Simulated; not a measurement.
**CsHgBr3: a Br atom hops into a vacancy**

One Br atom is taken out of a 1×1×2 supercell of CsHgBr3. How high is the barrier for its neighbour Br9, 4.05 Å away, to move into the hole? The program relaxes both ends, then the band.

All numbers below are computed with an electronic-structure code (DFT PBE, plane waves, PAW, scalar-relativistic, no spin polarisation).

### Step 1. The structure to begin with

The cell holds 9 atoms (Br5Cs2Hg2): a = 5.760 Å, b = 5.760 Å, c = 11.519 Å, α = 90.00°, β = 90.00°, γ = 90.00°.

The empty site lies at (2.87, 5.75, 2.88) Å, and Br9 starts at (2.90, 2.89, 5.75) Å. All atoms were shaken by about 0.02 Å to break the symmetry.

Structure file:

```xyz
9
Lattice="5.7596 0.0000 0.0000 0.0000 5.7596 0.0000 0.0000 0.0000 11.5192" Properties=species:S:1:pos:R:3 pbc="T T T"
Cs   -0.0039    0.0062    0.0073
Hg    2.8817    2.8522    2.8729
Br   -0.0255    2.8516    2.8858
Br    2.8616    2.8764   -0.0126
Cs    0.0298    0.0072    5.7559
Hg    2.8891    2.9194    8.6399
Br    0.0127    2.8672    8.6002
Br    2.8807   -0.0158    8.6086
Br    2.8952    2.8930    5.7460
```

### Step 2. The band

crystal.atoms is the first end and neb.final_atoms the second, which differs in Br9 alone.

The input, input.yaml:

```yaml
crystal:
  lattice:
    - [5.759622, 0.0, 0.0]
    - [0.0, 5.759622, 0.0]
    - [0.0, 0.0, 11.519244]
  atoms:
    - { symbol: Cs, position: [-0.00067809, 0.00108329, 0.0006364] }
    - { symbol: Hg, position: [0.50032223, 0.49521146, 0.24939786] }
    - { symbol: Br, position: [-0.00442892, 0.49510559, 0.25052424] }
    - { symbol: Br, position: [0.4968441, 0.49941351, -0.00109099] }
    - { symbol: Cs, position: [0.00517426, 0.00125515, 0.49967708] }
    - { symbol: Hg, position: [0.50160838, 0.50687042, 0.75004217] }
    - { symbol: Br, position: [0.00219665, 0.49780511, 0.74659806] }
    - { symbol: Br, position: [0.50015751, -0.00274157, 0.74731931] }
    - { symbol: Br, position: [0.50266407, 0.50229056, 0.49882037] }
kpoints:
  mp_grid: { grid: [3, 3, 2] }
magnetization:
  spin_polarized: false
scf:
  occupations: { method: gaussian, width: 0.1 }
hamiltonian:
  pseudopotentials: { kind: paw }
  xc: pbe
basis:
  ecutwfc: 420
neb:
  images: 5
  relax_end_points: true
  climbing: true
  f_tol: 0.1
  max_iterations: 40
  order_check: false
  final_atoms:
    - { symbol: Cs, position: [-0.00067809, 0.00108329, 0.0006364] }
    - { symbol: Hg, position: [0.50032223, 0.49521146, 0.24939786] }
    - { symbol: Br, position: [-0.00442892, 0.49510559, 0.25052424] }
    - { symbol: Br, position: [0.4968441, 0.49941351, -0.00109099] }
    - { symbol: Cs, position: [0.00517426, 0.00125515, 0.49967708] }
    - { symbol: Hg, position: [0.50160838, 0.50687042, 0.75004217] }
    - { symbol: Br, position: [0.00219665, 0.49780511, 0.74659806] }
    - { symbol: Br, position: [0.50015751, -0.00274157, 0.74731931] }
    - { symbol: Br, position: [0.49811757, 0.99793333, 0.24977549] }
```

On the command line:

```
$ dft run input.yaml --threads 4 --pin off --max-ram 8192MiB --backend cpu --events-out ev --progress --plain --runs-dir out
```

Log, shortened:

```text
Warning: neb: disabling space-group detection — the band's intermediate images generally break the endpoint symmetry, so no spatial operation reduces the k-mesh or symmetrises the density, except that a semilocal band can use its path's symmetry ahead of convergence; time reversal is [...]
Warning: RAYON_NUM_THREADS=4 ignored (pool sized by the plan → 4); use --threads N
[...]
Pseudopotentials: kind: paw
Pseudopotential: Cs, paw, valence charge 9, recommended cutoff 420 eV (normal), Cs.paw
Pseudopotential: Hg, paw, valence charge 20, recommended cutoff 420 eV (normal), Hg.paw
Pseudopotential: Br, paw, valence charge 7, recommended cutoff 420 eV (normal), Br.paw
Functional definition: PBE
[...]
parallel-image band execution: 4 concurrent image workers
NEB image 0
Crystal: 9 atoms, lattice volume = 382.131 Å³
Basis set: ecut = 420 eV, 7507 PW (Γ), exchange–correlation on 80×80×160 points (8 copies of the dense FFT grid, shifted against one another)
Bands: 56, of which v1, the nominal top of the filled ones, is band 47 counted from 1 (46 counted from 0)
Symmetry: 1 space group operations
k-points: 10 of 18 (time reversal used)
[...]
SCF iter   1: F=—  HF=-52893.339315 eV  |F-HF|=—  |Δ(HF+E_count)|=         —  Δρ=1.64e-3  dr2=3.41e-2  ethr=1.77e-3  ⟨swp⟩=12.1  Hψ=2781  notcnv=0  defer=7
[...]
NSCF: frozen V_eff on 10 k-points
NEB image 6
[...]
NSCF: frozen V_eff on 10 k-points
NEB end point (image 0): max|allowed force component| = 3.063e-1 eV/Å (the criterion of neb.relax_end_points is 2.000e-2)
NEB end point (image 6): max|allowed force component| = 3.846e-1 eV/Å (the criterion of neb.relax_end_points is 2.000e-2)
NEB image 0, for its relaxation
[...]
NEB image 0, for its relaxation
[...]
NEB image 0, for its relaxation
[...]
NEB image 0, for its relaxation
[...]
NEB image 0, for its relaxation
SCF iter   1: F=—  HF=-52893.481850 eV  |F-HF|=—  |Δ(HF+E_count)|=         —  Δρ=2.98e-3  dr2=4.02e-2  ethr=4.52e-4  ⟨swp⟩=5.8  Hψ=1697  notcnv=0  defer=29
```

### Step 3. The output, continued

The log, continued, shortened:

```text
[...]
SCF iter   2: F=—  HF=-52893.473000 eV  |F-HF|=—  |Δ(HF+E_count)|=   8.85e-3  Δρ=1.38e-3  dr2=6.43e-3  ethr=4.32e-5  ⟨swp⟩=2.1  Hψ=812  notcnv=0  defer=29
[...]
NEB image 0, for its relaxation
[...]
NEB image 0, for its relaxation
[...]
NEB image 0, for its relaxation
[...]
NEB image 0, for its relaxation
[...]
NEB image 0, for its relaxation
[...]
NEB image 0, for its relaxation
[...]
NEB image 0
[...]
NSCF: frozen V_eff on 10 k-points
NEB end point (image 0): relaxed in 71 SCF iterations, 0.183394 eV lower, largest move of an atom 0.973 Å; not tested for a saddle point
NEB image 6, for its relaxation
[...]
NEB image 6, for its relaxation
[...]
NEB image 6, for its relaxation
[...]
SCF iter   8: F=-52893.508495 eV  HF=-52893.508495 eV  |F-HF|=2.21e-9  |Δ(HF+E_count)|=   5.65e-8  Δρ=3.92e-6  dr2=8.36e-8  ethr=1.08e-10  ⟨swp⟩=3.7  Hψ=2391  notcnv=0
```

### Step 4. The log goes on

The log, continued, shortened:

```text
[...]
NEB image 6, for its relaxation
SCF iter   1: F=—  HF=-52893.511293 eV  |F-HF|=—  |Δ(HF+E_count)|=         —  Δρ=9.70e-4  dr2=2.44e-3  ethr=3.19e-5  ⟨swp⟩=5.6  Hψ=1586  notcnv=0  defer=32
[...]
NEB image 6
[...]
NSCF: frozen V_eff on 10 k-points
NEB end point (image 6): relaxed in 26 SCF iterations, 0.316310 eV lower, largest move of an atom 0.382 Å; not tested for a saddle point
NEB image 1
[...]
NEB image 2
[...]
NEB image 3
[...]
NEB image 4
[...]
NEB image 5
[...]
SCF iter   9: F=-52893.365689 eV  HF=-52893.365689 eV  |F-HF|=5.02e-8  |Δ(HF+E_count)|=   1.28e-7  Δρ=3.07e-6  dr2=6.97e-8  ethr=1.08e-10  ⟨swp⟩=3.0  Hψ=2274  notcnv=0
[...]
NEB iter   1: max|band force component| = 1.975e0 eV/Å  barrier→ = 0.6084 eV  barrier← = 0.5974 eV  Δτ_max = 0.1970 Å  (63 SCF iters)
[...]
      6    4.0419      0.011020                                 —
  climbing-image geometry (image 3):
  cell:  # Å, volume = 382.1307 Å³
    - [5.759622, 0.0, 0.0]
    - [0.0, 5.759622, 0.0]
    - [0.0, 0.0, 11.519244]
  atoms:
    - { symbol: Cs, position: [0.00021920977135194165, 0.024947658249213786, -0.03618099409875079] }
    - { symbol: Hg, position: [0.5001992718616282, 0.4053051647821751, 0.25400039203211744] }
    - { symbol: Br, position: [0.00017094573535223536, 0.31815929245828195, 0.24312594187105788] }
    - { symbol: Br, position: [0.5001432461837546, 0.5415693189210026, 0.0077835235941242035] }
    - { symbol: Cs, position: [0.00016149510710362295, 0.034365566063060536, 0.5207945619739691] }
    - { symbol: Hg, position: [0.5001861287162823, 0.5483679077030911, 0.7672439938712664] }
    - { symbol: Br, position: [0.00016982269654017702, 0.5387571410537326, 0.7310717932124458] }
    - { symbol: Br, position: [0.5001657358859317, 0.04712063668453834, 0.7328992976548964] }
    - { symbol: Br, position: [0.500171084042055, 0.7855222190849036, 0.3966635498888736] }
```

Run time: 2.6 min. Hardware: 4 threads of Intel Xeon 6975P-C (Granite Rapids), shared host; peak memory 1.8 GiB.

### Step 5. What the band shows

Images 0 and 6 are the ends. Energies count from image 0; the path length is the program's own measure over all atoms.

| image | path (Å) | energy (eV) | Br9 x y z (Å) | band force (eV/Å) |
| --- | --- | --- | --- | --- |
| 0 | 0.000 | 0.0000 | 2.88 3.13 5.63 | - |
| 1 | 0.579 | 0.0429 | 2.88 3.63 5.35 | 0.016 |
| 2 | 1.157 | 0.1204 | 2.88 4.10 4.96 | 0.065 |
| 3* | 1.736 | 0.1429 | 2.88 4.52 4.57 | 0.036 |
| 4 | 2.505 | 0.1127 | 2.88 5.02 4.06 | 0.024 |
| 5 | 3.273 | 0.0498 | 2.88 5.43 3.63 | 0.016 |
| 6 | 4.042 | 0.0110 | 2.88 5.75 3.26 | - |

The star marks the climbing image.

image, energy (eV) and a bar:
```
        0      0.000 
        1      0.043 #########
        2      0.120 #########################
        3      0.143 ##############################
        4      0.113 ########################
        5      0.050 ##########
        6      0.011 ##
```

The top of the band by iteration:

| iteration | highest image above image 0 (eV) | largest band force (eV/Å) |
| --- | --- | --- |
| 1 | 0.6084 | 1.975 |
| 2 | 0.2318 | 0.303 |
| 3 | 0.1821 | 0.122 |
| 4 | 0.1583 | 0.101 |
| 5 | 0.1467 | 0.085 |
| 6 | 0.1439 | 0.253 |
| 7 | 0.1429 | 0.065 |

The band as a trajectory file:

```xyz
9
Lattice="5.760 0.000 0.000 0.000 5.760 0.000 0.000 0.000 11.519" Properties=species:S:1:pos:R:3 pbc="T T T" image=0 dE=0.0000
Cs    0.003    0.141   -0.383
Hg    2.882    2.453    2.869
Br    0.002    1.879    2.871
Br    2.882    3.128    0.106
Cs    0.003    0.140    6.123
Hg    2.882    3.114    8.627
Br    0.002    3.046    8.629
Br    2.883    0.225    8.629
Br    2.882    3.131    5.632
9
Lattice="5.760 0.000 0.000 0.000 5.760 0.000 0.000 0.000 11.519" Properties=species:S:1:pos:R:3 pbc="T T T" image=1 dE=0.0429
Cs    0.002    0.104   -0.405
Hg    2.882    2.500    2.869
Br    0.002    1.795    2.819
Br    2.882    3.039    0.130
Cs    0.002    0.189    6.064
Hg    2.882    3.146    8.705
Br    0.002    3.062    8.569
Br    2.882    0.263    8.524
Br    2.882    3.635    5.350
9
Lattice="5.760 0.000 0.000 0.000 5.760 0.000 0.000 0.000 11.519" Properties=species:S:1:pos:R:3 pbc="T T T" image=2 dE=0.1204
Cs    0.002    0.120   -0.419
Hg    2.882    2.461    2.852
Br    0.001    1.774    2.805
Br    2.881    3.020    0.134
Cs    0.001    0.225    6.047
Hg    2.881    3.149    8.775
Br    0.001    3.090    8.506
Br    2.881    0.265    8.484
Br    2.881    4.105    4.965
9
Lattice="5.760 0.000 0.000 0.000 5.760 0.000 0.000 0.000 11.519" Properties=species:S:1:pos:R:3 pbc="T T T" image=3 dE=0.1429
Cs    0.001    0.144   -0.417
Hg    2.881    2.334    2.926
Br    0.001    1.832    2.801
Br    2.881    3.119    0.090
Cs    0.001    0.198    5.999
Hg    2.881    3.158    8.838
Br    0.001    3.103    8.421
Br    2.881    0.271    8.442
Br    2.881    4.524    4.569
9
Lattice="5.760 0.000 0.000 0.000 5.760 0.000 0.000 0.000 11.519" Properties=species:S:1:pos:R:3 pbc="T T T" image=4 dE=0.1127
Cs    0.001    0.112   -0.309
Hg    2.881    2.453    2.932
Br    0.000    2.086    2.880
Br    2.880    2.988    0.067
Cs    0.000    0.130    5.966
Hg    2.880    3.101    8.811
Br    0.000    3.063    8.399
Br    2.880    0.210    8.389
Br    2.880    5.019    4.057
9
Lattice="5.760 0.000 0.000 0.000 5.760 0.000 0.000 0.000 11.519" Properties=species:S:1:pos:R:3 pbc="T T T" image=5 dE=0.0498
Cs    0.001    0.082   -0.190
Hg    2.880    2.620    2.915
Br    0.000    2.477    3.051
Br    2.880    2.898    0.046
Cs    0.000    0.015    5.851
Hg    2.880    3.018    8.753
Br    0.000    2.977    8.358
Br    2.880    0.121    8.296
Br    2.880    5.427    3.634
9
Lattice="5.760 0.000 0.000 0.000 5.760 0.000 0.000 0.000 11.519" Properties=species:S:1:pos:R:3 pbc="T T T" image=6 dE=0.0110
Cs    0.000    0.004    0.010
Hg    2.879    2.869    2.840
Br   -0.001    2.868    3.261
Br    2.876    2.873   -0.012
Cs    0.001   -0.007    5.750
Hg    2.880    2.882    8.657
Br    0.000    2.876    8.235
Br    2.880   -0.001    8.236
Br    2.879    5.749    3.259
```

### Step 6. Summary of results

| quantity | value |
| --- | --- |
| relaxation of the ends | 0.183 eV lower, moves up to 0.97 Å; 0.316 eV lower, moves up to 0.38 Å |
| barrier forwards | 0.14 eV |
| barrier backwards | 0.13 eV |
| second end relative to first | +0.011 eV |
| highest image | 3 of 0 to 6, climbing |
| band iterations | 7 |

What this shows: Along this path the system climbs 0.14 eV from the first end (6 kT at 300 K); with a typical attempt rate of 10^13 per second that is roughly 10^11 events a second. The ends differ by 11 meV, though the hop joins like sites: the cell's shape or uneven relaxation parts them, and the barriers carry that doubt. The input switches the test of curvatures off, so the top was not shown to be a first-order saddle. In 9 atoms the vacancy feels its images, and neither cell size nor mesh was tested.
